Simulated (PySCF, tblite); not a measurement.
# C₆H₇BF₂: geometry, infrared bands and NMR shifts

Wanted: the infrared bands and NMR shifts of C₆H₇BF₂ (`C#CB/C=C/CC(F)F`), by calculation.

Programs: tblite 0.8.0 and PySCF 2.14.0, with density-fitted response routines of our own. Each step states its level of theory. These are calculated values for one molecule in the gas phase, unless marked as measured. Atoms count from 0, in the outputs and in this text.

### 1 Starting geometry

16 atoms, charge 0, multiplicity 1; geometry from: force field or distance geometry start.

Bonds of the start (Å): C0–C1 1.24, C1–B2 1.52, B2–C3 1.57, C3–C4 1.34, C4–C5 1.48, C5–C6 1.51, C6–F7 1.40, C6–F8 1.38, C0–H9 1.05, B2–H10 1.18, C3–H11 1.12, C4–H12 1.09, C5–H13 1.11, C5–H14 1.12, C6–H15 1.11.

### 2 Optimising the geometry with GFN2-xTB

The job: settings as JSON, then the geometry in Å.

```
{"job": {"kind": "relax", "xc": "GFN2-xTB", "basis": "xTB"}, "charge": 0, "multiplicity": 1}
C      4.425100     0.140600     0.246700
C      3.261600     0.543100     0.096200
B      1.836100     1.032400    -0.081400
C      0.694100     0.034100     0.317000
C     -0.518700     0.125200    -0.244200
C     -1.596200    -0.814700     0.120800
C     -2.812100    -0.132300     0.699400
F     -3.693400    -1.178100     0.993600
F     -2.519600     0.593000     1.839700
H      5.406900    -0.210800     0.360500
H      1.621400     2.196100    -0.021300
H      0.883900    -0.759500     1.079000
H     -0.700400     0.902900    -0.980000
H     -1.823800    -1.473300    -0.743800
H     -1.132600    -1.495300     0.884700
H     -3.340000     0.505400    -0.043300
```

Launch:

```console
OMP_NUM_THREADS=1 python probes_run.py task.json out
```

This one command runs all jobs of the session in turn.

Log:

```text
step      E/eV     max force
  0    -734.45803    3.405
  1    -734.43548    8.128
  2    -734.73212    1.014
  3    -734.79820    0.737
  4    -734.84629    0.572
  5    -734.85695    0.290
  6    -734.86679    0.373
  7    -734.88150    0.463
  8    -734.88695    0.251
  9    -734.89371    0.204
 10    -734.89922    0.398
 11    -734.90463    0.388
 12    -734.90892    0.195
 13    -734.91287    0.148
 14    -734.91618    0.220
 15    -734.91861    0.190
 16    -734.92018    0.103
 17    -734.92137    0.093
 18    -734.92241    0.113
 19    -734.92339    0.103
 20    -734.92451    0.110
 21    -734.92602    0.133
 22    -734.92799    0.142
 23    -734.93006    0.148
 24    -734.93180    0.099
 25    -734.93334    0.106
 26    -734.93485    0.122
 27    -734.93611    0.112
 28    -734.93694    0.068
 29    -734.93754    0.058
 30    -734.93815    0.093
 31    -734.93883    0.119
 32    -734.93947    0.096
 33    -734.94002    0.062
 34    -734.94066    0.069
 35    -734.94154    0.107
 36    -734.94256    0.109
 37    -734.94347    0.073
 38    -734.94420    0.069
 39    -734.94488    0.072
 40    -734.94569    0.103
 41    -734.94654    0.087
 42    -734.94728    0.063
 43    -734.94794    0.071
 44    -734.94871    0.088
 45    -734.94966    0.110
 46    -734.95056    0.083
 47    -734.95128    0.063
 48    -734.95187    0.068
 49    -734.95250    0.091
 50    -734.95310    0.074
 51    -734.95374    0.053
 52    -734.95430    0.062
 53    -734.95488    0.062
 54    -734.95541    0.085
 55    -734.95584    0.047
 56    -734.95609    0.034
 57    -734.95624    0.039
 58    -734.95638    0.042
 59    -734.95654    0.032
 60    -734.95667    0.025
 61    -734.95678    0.021
 62    -734.95686    0.025
 63    -734.95694    0.026
 64    -734.95703    0.026
 65    -734.95711    0.023
 66    -734.95719    0.025
 67    -734.95729    0.026
 68    -734.95742    0.035
 69    -734.95759    0.034
 70    -734.95777    0.029
 71    -734.95794    0.030
 72    -734.95808    0.028
 73    -734.95821    0.026
 74    -734.95831    0.033
 75    -734.95840    0.027
 76    -734.95850    0.031
 77    -734.95861    0.035
 78    -734.95872    0.035
 79    -734.95879    0.028
 80    -734.95884    0.018
 81    -734.95890    0.024
 82    -734.95899    0.036
 83    -734.95908    0.042
 84    -734.95916    0.023
 85    -734.95922    0.018
 86    -734.95926    0.028
 87    -734.95932    0.041
 88    -734.95939    0.046
 89    -734.95946    0.023
 90    -734.95952    0.018
 91    -734.95958    0.038
 92    -734.95964    0.048
 93    -734.95972    0.061
 94    -734.95983    0.036
 95    -734.95998    0.036
 96    -734.96016    0.089
 97    -734.96044    0.124
 98    -734.96084    0.142
 99    -734.96125    0.101
100    -734.96157    0.048
101    -734.96174    0.028
102    -734.96180    0.022
103    -734.96184    0.063
104    -734.96188    0.030
105    -734.96191    0.014
106    -734.96193    0.020
107    -734.96194    0.020
108    -734.96197    0.012
109    -734.96199    0.013
110    -734.96201    0.020
111    -734.96205    0.029
112    -734.96210    0.033
113    -734.96219    0.023
114    -734.96236    0.023
115    -734.96260    0.035
116    -734.96294    0.060
117    -734.96330    0.084
118    -734.96355    0.056
119    -734.96381    0.076
120    -734.96401    0.034
121    -734.96420    0.046
122    -734.96446    0.045
123    -734.96467    0.031
124    -734.96474    0.019
125    -734.96476    0.016
126    -734.96477    0.010
```

Along the way: (not every step is listed) (the energy doesn't fall at every step)

| step | energy from step 0 (eV) | largest force (eV/Å) |
| --- | --- | --- |
| 0 | 0.0000 | 3.4055 |
| 1 | 0.0226 | 8.1279 |
| 2 | -0.2741 | 1.0137 |
| 3 | -0.3402 | 0.7367 |
| 4 | -0.3883 | 0.5718 |
| 5 | -0.3989 | 0.2896 |
| 6 | -0.4088 | 0.3729 |
| 7 | -0.4235 | 0.4626 |
| 8 | -0.4289 | 0.2508 |
| 19 | -0.4654 | 0.1029 |
| 30 | -0.4801 | 0.0929 |
| 41 | -0.4885 | 0.0868 |
| 52 | -0.4963 | 0.0620 |
| 63 | -0.4989 | 0.0264 |
| 74 | -0.5003 | 0.0328 |
| 85 | -0.5012 | 0.0177 |
| 96 | -0.5021 | 0.0890 |
| 107 | -0.5039 | 0.0198 |
| 118 | -0.5055 | 0.0559 |
| 121 | -0.5062 | 0.0464 |
| 122 | -0.5064 | 0.0450 |
| 123 | -0.5066 | 0.0305 |
| 124 | -0.5067 | 0.0194 |
| 125 | -0.5067 | 0.0156 |
| 126 | -0.5067 | 0.0097 |

Distances of close pairs at the start and the end, largest changes first:

| bond | before (Å) | after (Å) | change (Å) |
| --- | --- | --- | --- |
| C6–F7 | 1.399 | 1.357 | -0.042 |
| C0–C1 | 1.240 | 1.207 | -0.034 |
| C5–H14 | 1.123 | 1.092 | -0.031 |
| C3–H11 | 1.116 | 1.085 | -0.031 |
| C6–F8 | 1.383 | 1.355 | -0.028 |
| C4–C5 | 1.476 | 1.496 | +0.021 |
| B2–C3 | 1.568 | 1.548 | -0.020 |
| C5–H13 | 1.110 | 1.094 | -0.016 |

The next job starts from the end point, and lists it.

### 3 Harmonic vibrations with GFN2-xTB

The job: settings as JSON, then the geometry in Å.

```
{"job": {"kind": "ir", "xc": "GFN2-xTB", "basis": "xTB"}, "charge": 0, "multiplicity": 1}
C      4.418349     0.347028     0.555570
C      3.295598     0.599212     0.192908
B      1.891820     0.901014    -0.249500
C      0.758995    -0.089671     0.114672
C     -0.519629     0.092937    -0.222489
C     -1.634459    -0.847429     0.112352
C     -2.771343    -0.125513     0.822519
F     -3.831354    -0.955620     0.994751
F     -2.398049     0.267469     2.063983
H      5.398723     0.130135     0.870338
H      1.666335     1.873202    -0.863837
H      0.997157    -0.985237     0.679477
H     -0.814817     0.971349    -0.783310
H     -2.051362    -1.278307    -0.802970
H     -1.281606    -1.658123     0.753134
H     -3.131957     0.766496     0.285958
```

Log:

```text
mode    cm-1     km/mol
  1      24.3      0.82
  2      51.0      2.44
  3      78.6      0.31
  4      93.7      0.69
  5     140.8      2.97
  6     225.1      0.35
  7     268.9      0.93
  8     279.1      2.68
  9     317.1      3.26
 10     423.8      9.91
 11     454.0      5.14
 12     477.7      8.73
 13     544.9     10.81
 14     652.1     25.84
 15     659.2     23.08
 16     707.9     39.05
 17     762.5     61.00
 18     884.5     12.63
 19     916.5      5.80
 20     962.5     19.76
 21    1020.2     86.56
 22    1026.8    146.50
 23    1030.0     21.63
 24    1084.0     38.26
 25    1098.6    122.19
 26    1144.4     81.42
 27    1168.7     48.85
 28    1228.3     19.98
 29    1274.6     48.41
 30    1280.4     37.32
 31    1305.7      8.98
 32    1328.3     17.36
 33    1437.9      8.02
 34    1653.8    186.26
 35    2191.5     74.92
 36    2625.4    117.97
 37    2883.4     35.09
 38    2958.8     12.32
 39    2998.9      7.20
 40    3029.2     23.77
 41    3050.4     68.20
 42    3358.8      1.23
```

The strongest bands and the atoms that carry them (share of the mass-weighted mode):

| cm⁻¹ | km/mol | atoms |
| --- | --- | --- |
| 1020 | 86.6 | H13 17 %, H11 13 %, C3 13 %, H10 12 % |
| 1027 | 146.5 | C6 48 %, F7 22 % |
| 1099 | 122.2 | C6 46 %, C5 16 %, H15 12 % |
| 1144 | 81.4 | H13 19 %, H14 15 %, C6 15 %, B2 12 % |
| 1654 | 186.3 | C4 50 %, C3 44 % |
| 2192 | 74.9 | C1 57 %, C0 33 % |
| 2625 | 118.0 | H10 92 % |
| 3050 | 68.2 | H12 85 % |

### 4 Shielding tensors: PBE0/pcSseg-1

Settings changed since step 3:

```diff
@@ -1,2 +1,2 @@
-{"job": {"kind": "ir", "xc": "GFN2-xTB", "basis": "xTB"}, "charge": 0, "multiplicity": 1}
+{"job": {"kind": "nmr", "xc": "PBE0", "basis": "pcSseg-1"}, "charge": 0, "multiplicity": 1}
 C      4.418349     0.347028     0.555570
```

Level: GIAO PBE0/pcSseg-1 NMR shielding, non-relativistic, gas phase.

Log:

```text
coarse grid: 14120 points
cycle   1  E = -456.5659363081  dE =  1.132e+00  |g| = 7.645e-01  |ddm| = 3.550e+00
cycle   2  E = -456.4549801647  dE =  1.110e-01  |g| = 1.110e+00  |ddm| = 1.312e+00
cycle   3  E = -456.6735289756  dE = -2.185e-01  |g| = 1.744e-01  |ddm| = 7.974e-01
cycle   4  E = -456.6796607681  dE = -6.132e-03  |g| = 8.077e-02  |ddm| = 1.680e-01
cycle   5  E = -456.6812046799  dE = -1.544e-03  |g| = 2.549e-02  |ddm| = 6.929e-02
cycle   6  E = -456.6813514335  dE = -1.468e-04  |g| = 6.753e-03  |ddm| = 2.130e-02
cycle   7  E = -456.6813623393  dE = -1.091e-05  |g| = 2.129e-03  |ddm| = 6.556e-03
cycle   8  E = -456.6813634264  dE = -1.087e-06  |g| = 4.021e-04  |ddm| = 1.825e-03
final grid: 139272 points
cycle   9  E = -456.7488340605  dE = -5.239e-05  |g| = 8.200e-03  |ddm| = 3.264e-02
cycle  10  E = -456.7488288729  dE =  5.188e-06  |g| = 1.016e-02  |ddm| = 1.431e-02
cycle  11  E = -456.7488498698  dE = -2.100e-05  |g| = 1.316e-03  |ddm| = 7.266e-03
cycle  12  E = -456.7488501960  dE = -3.262e-07  |g| = 3.600e-04  |ddm| = 1.338e-03
cycle  13  E = -456.7488502210  dE = -2.503e-08  |g| = 1.655e-04  |ddm| = 3.651e-04
cycle  14  E = -456.7488502269  dE = -5.912e-09  |g| = 5.049e-05  |ddm| = 1.401e-04
cycle  15  E = -456.7488502275  dE = -5.786e-10  |g| = 2.170e-05  |ddm| = 4.871e-05
converged SCF energy = -456.7488502275

GIAO shielding tensors (ppm)
atom      isotropic    diamagn.    paramagn.     s11        s22        s33       span
  0 C       55.066     260.933    -205.867      2.469     24.382    138.347    135.878
  1 C       85.092     254.303    -169.211    -20.251    -15.331    290.859    311.110
  2 B       45.745     193.588    -147.843     -5.762     18.148    124.848    130.609
  3 C       34.552     256.630    -222.078    -83.147     28.514    158.288    241.435
  4 C       18.969     258.142    -239.173    -97.845      7.262    147.490    245.335
  5 C      137.729     248.664    -110.935    120.742    138.192    154.252     33.510
  6 C       64.556     242.508    -177.951     46.306     66.845     80.519     34.213
  7 F      303.298     466.234    -162.936    197.411    333.283    379.200    181.789
  8 F      300.266     473.914    -173.648    208.791    324.211    367.797    159.006
  9 H       27.230      32.832      -5.601     24.824     25.419     31.449      6.625
 10 H       25.622      28.880      -3.257     22.524     26.066     28.277      5.753
 11 H       24.594      33.753      -9.159     19.081     24.252     30.449     11.369
 12 H       24.757      33.955      -9.198     21.708     24.174     28.389      6.680
 13 H       28.716      29.162      -0.446     25.389     28.060     32.699      7.310
 14 H       28.774      30.507      -1.733     25.939     28.918     31.464      5.525
 15 H       25.405      27.793      -2.387     23.161     24.620     28.435      5.273
```

Run time: 45 s. Hardware: 1 thread of Arm Neoverse N1, shared host; peak memory 0.83 GiB.

Shifts follow as δ = σ(reference) − σ, with reference shieldings (ppm) from runs at the same level and on the same kind of geometry: 1H TMS 31.72, 13C TMS 186.9, 19F CFCl3 170.9, 11B BF3·OEt2 100.1. The references are single molecules in the gas phase. Atoms listed in one row are averaged.

| atoms | environment | σ (ppm) | δ (ppm) | δ scaled to CDCl3 |
| --- | --- | --- | --- | --- |
| C4 | alkene CH | 19.0 | 168.0 | 162.0 |
| C3 | alkene CH | 34.6 | 152.4 | 146.8 |
| C0 | terminal alkyne carbon | 55.1 | 131.9 | 126.8 |
| C6 | sp3 CH bonded to 2 F | 64.6 | 122.4 | 117.5 |
| C1 | alkyne carbon | 85.1 | 101.8 | 97.5 |
| C5 | allylic sp3 CH2 | 137.7 | 49.2 | 46.1 |
| H11 | hydrogen on an alkene CH | 24.59 | 7.12 | 6.82 |
| H12 | hydrogen on an alkene CH | 24.76 | 6.96 | 6.67 |
| H15 | hydrogen on an sp3 CH bonded to 2 F | 25.41 | 6.31 | 6.06 |
| H10 | hydrogen on a boron bonded to 2 C | 25.62 | 6.09 | – |
| H9 | hydrogen on a terminal alkyne carbon | 27.23 | 4.49 | 4.34 |
| H13, H14 | hydrogen on an allylic sp3 CH2 | 28.74 | 2.97 | 2.91 |
| B2 | boron bonded to 2 C, H | 45.7 | 54.3 | – |
| F7, F8 | fluorine of a CF2 group | 301.8 | -130.8 | – |

The scaled column applies a straight-line fit of computed shieldings to shifts measured in CDCl3, and one for carbons that bear F (root-mean-square error 0.16 ppm for H, 1.9 ppm for C).

The run also stored atomic charges by several schemes (e):

| atoms | Mulliken | IAO | Hirshfeld | ESP fit |
| --- | --- | --- | --- | --- |
| C0 | -0.23 | -0.18 | -0.07 | -0.30 |
| C1 | -0.05 | -0.12 | -0.11 | -0.20 |
| B2 | 0.39 | 0.10 | 0.14 | 0.43 |
| C3 | -0.29 | -0.27 | -0.11 | -0.35 |
| C4 | -0.18 | -0.06 | 0.00 | -0.08 |
| C5 | -0.21 | -0.30 | -0.08 | -0.22 |
| C6 | 0.50 | 0.46 | 0.15 | 0.41 |
| F7, F8 | -0.30 | -0.30 | -0.11 | -0.23 |

Mayer bond orders: C0–C1 2.47, C1–B2 1.07, B2–C3 1.02, C3–C4 1.81, C4–C5 1.01, C5–C6 1.00, C6–F7 0.95, C6–F8 0.97.

### 5 Outcome

| quantity | value |
| --- | --- |
| strongest single infrared mode (GFN2-xTB) | 1654 cm⁻¹, 186 km/mol |
| zero-point energy (GFN2-xTB) | 70.2 kcal/mol |
| 13C shifts against TMS (PBE0/pcSseg-1) | 168.0, 152.4, 131.9, 122.4, 101.8, 49.2 ppm |
| 1H shifts against TMS (PBE0/pcSseg-1) | 7.12, 6.96, 6.31, 6.09, 4.49, 2.97 ppm |
| 11B shifts against BF3·OEt2 (PBE0/pcSseg-1) | 54.3 ppm |
| 19F shifts against CFCl3 (PBE0/pcSseg-1) | -130.8 ppm |

**Reading.** Over 126 steps the energy fell by 0.507 eV; of the bonded pairs, C6–F7 changed most, 1.399 to 1.357 Å. All 42 modes are real, so the xTB geometry is a minimum. The strongest single mode, at 1654 cm⁻¹, moves mainly C4 and C3. Unscaled tight-binding wavenumbers are off by several per cent, some by more. Its intensities can rank the bands wrongly. At PBE0/pcSseg-1: The largest span, 311 ppm, is at C1, where the paramagnetic term is -169 ppm.
